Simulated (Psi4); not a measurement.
**GeH3S (SMILES [SH][GeH2]): UB3LYP/STO-3G (sweep point 1)**

What is the vertical ionisation energy of GeH3S at UB3LYP/STO-3G (sweep point 1)? Input form: a Python script.

Program for the calculation: Psi4 1.11.

## (1) The molecule

GeH3S: 5 atoms, total charge 0, spin state doublet. SMILES: `[SH][GeH2]`. The coordinates come from a PBE0-D4/def2-TZVP relaxation. This is one conformer, not always the lowest.

Bond lengths: S1–Ge2 2.220 Å, S1–H3 1.343 Å, Ge2–H4 1.550 Å, Ge2–H5 1.545 Å. Angles: S1–Ge2–H4 109.5°, S1–Ge2–H5 104.6°, Ge2–S1–H3 94.4°, H4–Ge2–H5 110.8°.

## (2) The energy at UB3LYP/STO-3G (sweep point 1)

Input file calc.py:

```python
import psi4

psi4.set_memory('1600 MB')
psi4.set_num_threads(1)
psi4.core.set_output_file('geh3s.out', False)

m = psi4.geometry("""
0 2
S      1.138600    -0.803200     0.659500
Ge    -0.389500     0.679300     0.030100
H      0.246200    -1.778900     0.894600
H     -1.364100     0.019600    -0.978800
H      0.418600     1.809400    -0.646900
symmetry c1
""")

psi4.set_options({
    'basis': 'STO-3G',
    'reference': 'uks',
    'puream': True,
    'scf_type': 'pk',
    'dft_radial_points': 99,
    'dft_spherical_points': 590,
    'maxiter': 150,
})

e, wfn = psi4.energy("B3LYP", return_wfn=True)
print('E =', round(e, 9))
```

Command:

```bash
$ python calc.py
```

geh3s.out:

```text
[...]
  Running in c1 symmetry.
[...]
  Nuclear repulsion =  162.595028682439732
[...]
  Multiplicity = 2
[...]
  Nalpha       = 26
  Nbeta        = 25
[...]
    Number of basis functions: 30
[...]
   @UKS iter   1: -2447.81881379810920   -1.64289e+00   2.59135e-02 ADIIS/DIIS
[...]
   @UKS iter  12: -2448.57751556647463   -2.66268e-08   3.24257e-07 DIIS
[...]
   @S^2 Observed:                7.511053061E-01
[...]
    Orbital Energies [Eh]
    ---------------------
    Alpha Occupied:
       1A   -394.101216     2A    -87.707482     3A    -47.947734
       4A    -43.598910     5A    -43.596581     6A    -43.595757
       7A     -7.604234     8A     -5.554284     9A     -5.548714
      10A     -5.537859    11A     -5.495379    12A     -3.724721
      13A     -3.719399    14A     -3.718085    15A     -0.667279
      16A     -0.457414    17A     -0.340694    18A     -0.299179
      19A     -0.245874    20A     -0.187089    21A     -0.173009
      22A     -0.169721    23A     -0.165125    24A     -0.162618
      25A     -0.155864    26A     -0.097023
    Alpha Virtual:
[...]
  @UKS Final Energy: -2448.57751556647463
   => Energetics <=
    Nuclear Repulsion Energy =            162.5950286824397324
    One-Electron Energy =               -3753.0341998505946322
    Two-Electron Energy =                1227.6109692495824675
    DFT Exchange-Correlation Energy =     -85.7493136479020990
    Empirical Dispersion Energy =           0.0000000000000000
    VV10 Nonlocal Energy =                  0.0000000000000000
    Total Energy =                      -2448.5775155664746308
[...]
 Multipole Moments:
 ------------------------------------------------------------------------------------
     Multipole            Electronic (a.u.)      Nuclear  (a.u.)        Total (a.u.)
 ------------------------------------------------------------------------------------
 L = 1.  Multiply by 2.5417464519 to convert [e a0] to [Debye]
 Dipole X            :         -3.6161180            3.4401093           -0.1760087
 Dipole Y            :          4.6308920           -4.8669008           -0.2360088
 Dipole Z            :         -0.3975253            0.4043580            0.0068327
 Magnitude           :                                                    0.2944926
[...]
```

The script printed:

```text
E = -2448.577515566
```

Run time: 6.9 s. Hardware: 1 thread of Intel Xeon Platinum 8488C (Sapphire Rapids), shared host; peak memory 0.39 GiB.

## (3) The singlet cation

Input file job.py:

```python
import psi4

psi4.set_memory(1600000000)
psi4.set_num_threads(1)
psi4.set_output_file('geh3s.out', False)

geom = psi4.geometry("""
1 1
S      1.138600    -0.803200     0.659500
Ge    -0.389500     0.679300     0.030100
H      0.246200    -1.778900     0.894600
H     -1.364100     0.019600    -0.978800
H      0.418600     1.809400    -0.646900
symmetry c1
""")

psi4.set_options({
    'basis': 'STO-3G',
    'puream': True,
    'scf_type': 'pk',
    'dft_radial_points': 99,
    'dft_spherical_points': 590,
})

result, w = psi4.energy('B3LYP', molecule=geom, return_wfn=True)
print(f'total energy {result:.8f} hartree = {result * 27.211386:.5f} eV')
for k, v in sorted(psi4.core.scalar_variables().items()):
    print(f'{k:45s} {v:18.10f}')
```

Command:

```bash
$ python job.py
```

geh3s.out:

```text
[...]
  Running in c1 symmetry.
[...]
  Nuclear repulsion =  162.595028682439732
[...]
  Multiplicity = 1
[...]
  Nalpha       = 25
  Nbeta        = 25
[...]
    Number of basis functions: 30
[...]
   @RKS iter   1: -2447.18480660132082   -1.00888e+00   3.06140e-02 DIIS/ADIIS
[...]
   @RKS iter  11: -2448.36669172863321   -9.36461e-09   2.12368e-07 DIIS
[...]
    Orbital Energies [Eh]
    ---------------------
    Doubly Occupied:
       1A   -394.440461     2A    -88.076954     3A    -48.283273
       4A    -43.935473     5A    -43.931784     6A    -43.930982
       7A     -7.955782     8A     -5.904382     9A     -5.900284
      10A     -5.891763    11A     -5.829467    12A     -4.059951
      13A     -4.052764    14A     -4.049901    15A     -0.956567
      16A     -0.728068    17A     -0.616936    18A     -0.576480
      19A     -0.531761    20A     -0.508684    21A     -0.504268
      22A     -0.503574    23A     -0.486732    24A     -0.481611
      25A     -0.450327
[...]
  @RKS Final Energy: -2448.36669172863321
   => Energetics <=
    Nuclear Repulsion Energy =            162.5950286824397324
    One-Electron Energy =               -3736.6130758108452028
    Two-Electron Energy =                1211.0186729564297821
    DFT Exchange-Correlation Energy =     -85.3673175566573548
    Empirical Dispersion Energy =           0.0000000000000000
    VV10 Nonlocal Energy =                  0.0000000000000000
    Total Energy =                      -2448.3666917286332136
[...]
 Multipole Moments:
 ------------------------------------------------------------------------------------
     Multipole            Electronic (a.u.)      Nuclear  (a.u.)        Total (a.u.)
 ------------------------------------------------------------------------------------
 L = 1.  Multiply by 2.5417464519 to convert [e a0] to [Debye]
 Dipole X            :         -3.7632402            3.4401093           -0.3231309
 Dipole Y            :          4.4946797           -4.8669008           -0.3722211
 Dipole Z            :         -0.2425386            0.4043580            0.1618194
 Magnitude           :                                                    0.5187944
[...]
```

Standard output:

```text
total energy -2448.36669173 hartree = -66623.45112 eV
CURRENT ENERGY                                  -2448.3666917286
CURRENT REFERENCE ENERGY                        -2448.3666917286
DD SOLVATION ENERGY                                 0.0000000000
DFT FUNCTIONAL TOTAL ENERGY                     -2448.3666917286
DFT TOTAL ENERGY                                -2448.3666917286
DFT VV10 ENERGY                                     0.0000000000
DFT XC ENERGY                                     -85.3673175567
GRID ELECTRONS ALPHA                               24.9999998919
GRID ELECTRONS BETA                                24.9999998919
GRID ELECTRONS TOTAL                               49.9999997839
NUCLEAR REPULSION ENERGY                          162.5950286824
ONE-ELECTRON ENERGY                             -3736.6130758108
PCM POLARIZATION ENERGY                             0.0000000000
PE ENERGY                                           0.0000000000
SCF ITERATION ENERGY                            -2448.3666917286
SCF ITERATIONS                                     11.0000000000
SCF TOTAL ENERGY                                -2448.3666917286
TWO-ELECTRON ENERGY                              1211.0186729564
XC GRID RADIAL POINTS                              99.0000000000
XC GRID SPHERICAL POINTS                          590.0000000000
XC GRID TOTAL POINTS                           270773.0000000000
```

Wall time 4.5 s (1 thread of Intel Xeon Platinum 8488C (Sapphire Rapids), shared host); peak memory 0.39 GiB.

## (4) Outcome

At UB3LYP/STO-3G (sweep point 1):

| quantity | value |
| --- | --- |
| doublet GeH3S: total energy | -2448.57752 Eh |
| doublet GeH3S: dipole moment | 0.75 D |
| doublet GeH3S: HOMO energy (highest over α and β) | -2.64 eV |
| doublet GeH3S: LUMO energy (lowest over α and β) | 0.15 eV |
| doublet GeH3S: ⟨S²⟩ | 0.751 |
| singlet cation: total energy | -2448.36669 Eh |
| singlet cation: HOMO energy | -12.25 eV |
| singlet cation: LUMO energy | -8.74 eV |
| singlet cation: HOMO–LUMO gap | 3.51 eV |
| vertical ionisation energy (to the singlet cation) | 5.737 eV |

**Reading.** The vertical ionisation energy comes to 5.74 eV (132 kcal/mol). Only the singlet of the ionised species was computed; a triplet could lie lower. In a minimal basis such a difference can be off by several eV, whatever the method.
